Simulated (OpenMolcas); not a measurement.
# SnH3S (SMILES [SH][SnH2]): UO3LYP/ANO-RCC-VDZP (DKH2, RICD fitting)

Aim: the vertical electron affinity of SnH3S at UO3LYP/ANO-RCC-VDZP (DKH2, RICD fitting), from 2 runs. 

The calculation is run with OpenMolcas 26.06.

5 further runs of the same task are left out: 5 set aside as unsound or not needed.

## 1. The system as given

SnH3S has 5 atoms, charge 0, and is taken as a doublet. As SMILES, `[SH][SnH2]`. Geometry: a GFN2-xTB relaxation, a rough one for these elements and not checked as a minimum. This is one conformer, not always the lowest.

Bond lengths: S1–Sn2 2.469 Å, S1–H3 1.326 Å, Sn2–H4 1.824 Å, Sn2–H5 1.809 Å. Angles: S1–Sn2–H4 94.9°, S1–Sn2–H5 94.3°, Sn2–S1–H3 96.8°, H4–Sn2–H5 99.9°.

## 2. Energy and one-electron properties at UO3LYP/ANO-RCC-VDZP (DKH2, RICD fitting)

geom.xyz

```xyz
5

S      0.901560    -0.782520     1.052160
Sn     0.130900     0.274280    -1.042500
H     -0.018410    -1.736480     1.094730
H     -1.629180     0.302050    -0.565480
H      0.615130     1.942670    -0.538910
```

calc.inp

```
&gateway
  coord = geom.xyz
  basis = ANO-RCC-VDZP
  group = NoSym
  ricd
  acd

&seward

&scf
  uhf
  spin = 2
  ksdft = O3LYP
  prorbitals = 1 2

&localisation
  cholesky
```

Command:

```bash
export MOLCAS_MEM=1860
pymolcas calc.inp > calc.log
```

What it wrote:

```text
--- Start Module: gateway ---
[...]
--- Stop Module: gateway /rc=_RC_ALL_IS_WELL_ ---
[...]
      Basis functions           76
[...]
--- Start Module: scf ---
[...]
       Convergence after  14 Iterations
[...]
::    Total KS-DFT energy                           -6577.7528773425
[...]
      Total spin, S                                     0.5015866360
[...]
      Total electronic charge=   69.000000
      Total            charge=   -0.000000
[...]
      Dipole Moment (debye):
      Origin of the operator (angstrom)=    0.2807    0.0541   -0.5899
                   X= -4.8008E-01               Y= -4.7089E-01               Z= -1.8073E+00           Total=  1.9284E+00
      Quadrupole Moment (debye*angstrom):
[...]
--- Stop Module: scf /rc=_RC_ALL_IS_WELL_ ---
[...]
--- Start Module: localisation ---
[...]
 ****  WARNING  ***  WARNING  ***  WARNING  ****
  The orbitals for which localisation is requested belong to more than one of the subspaces:
  (Froz+Inac|RAS1|RAS2|RAS3|Sec+Del).
[...]
--- Stop Module: localisation /rc=_RC_ALL_IS_WELL_ ---
[...]
```

Wall time 13 s (1 thread of AMD EPYC 9R45 (Zen 5), shared host); peak memory 0.23 GiB.

Atomic charges (e):

```csv
atom,Mulliken,program's own
S1,-0.254,-0.286
Sn2,+0.491,+0.317
H3,+0.050,+0.106
H4,-0.148,-0.070
H5,-0.139,-0.066
```

## 3. The singlet anion, same level

geom.xyz is that of step 2.

calc.inp

```
&GATEWAY
  Coord
  geom.xyz
  Basis
  ANO-RCC-VDZP
  Group
  NoSym
  RICD
  aCD

&SEWARD

&SCF
  Charge
  -1
  KSDFT
  O3LYP
  PrOrbitals
  1 2

&LOCALISATION
  Cholesky
```

Command:

```bash
export MOLCAS_MEM=1860
pymolcas calc.inp > calc.log
```

What it wrote:

```text
--- Start Module: gateway ---
[...]
--- Stop Module: gateway /rc=_RC_ALL_IS_WELL_ ---
[...]
      Basis functions           76
[...]
--- Start Module: scf ---
[...]
       Convergence after  15 Iterations
[...]
::    Total KS-DFT energy                           -6577.8281617370
[...]
      Total spin, S                                     0.0000000000
[...]
      Total electronic charge=   70.000000
      Total            charge=   -1.000000
[...]
      Dipole Moment (debye):
      Origin of the operator (angstrom)=    0.2807    0.0541   -0.5899
                   X= -1.8511E-01               Y= -5.8328E-01               Z= -1.9708E+00           Total=  2.0636E+00
      Center of Charge (angstrom)
[...]
--- Stop Module: scf /rc=_RC_ALL_IS_WELL_ ---
[...]
--- Start Module: localisation ---
[...]
--- Stop Module: localisation /rc=_RC_ALL_IS_WELL_ ---
[...]
```

It took 11 s on 1 thread of AMD EPYC 9R45 (Zen 5), shared host; peak memory 0.23 GiB.

Atomic charges (e):

```csv
atom,Mulliken,program's own
S1,-0.492,-0.520
Sn2,+0.083,-0.204
H3,+0.003,+0.069
H4,-0.303,-0.177
H5,-0.290,-0.167
```

## 4. What came out

At UO3LYP/ANO-RCC-VDZP (DKH2, RICD fitting):

```
                                                            quantity           value
                                         doublet SnH3S: total energy  -6577.75288 Eh
                                        doublet SnH3S: dipole moment          1.93 D
                   doublet SnH3S: HOMO energy (highest over α and β)        -6.05 eV
                    doublet SnH3S: LUMO energy (lowest over α and β)        -4.38 eV
                                                 doublet SnH3S: ⟨S²⟩           0.753
                                         singlet anion: total energy  -6577.82816 Eh
                                          singlet anion: HOMO energy         0.29 eV
                                          singlet anion: LUMO energy         3.89 eV
singlet anion: HOMO–LUMO gap (to an unbound level, set by the basis)         3.60 eV
                   vertical electron affinity (to the singlet anion)        2.049 eV
```

In words: At fixed nuclei the extra electron is bound by 2.05 eV (47 kcal/mol). Mulliken charges (doublet SnH3S) run from -0.25 on S1 to +0.49 on Sn2; they depend strongly on the basis. The HOMO (singlet anion) lies at positive energy, 0.29 eV; only total energies tell whether the electron is bound.
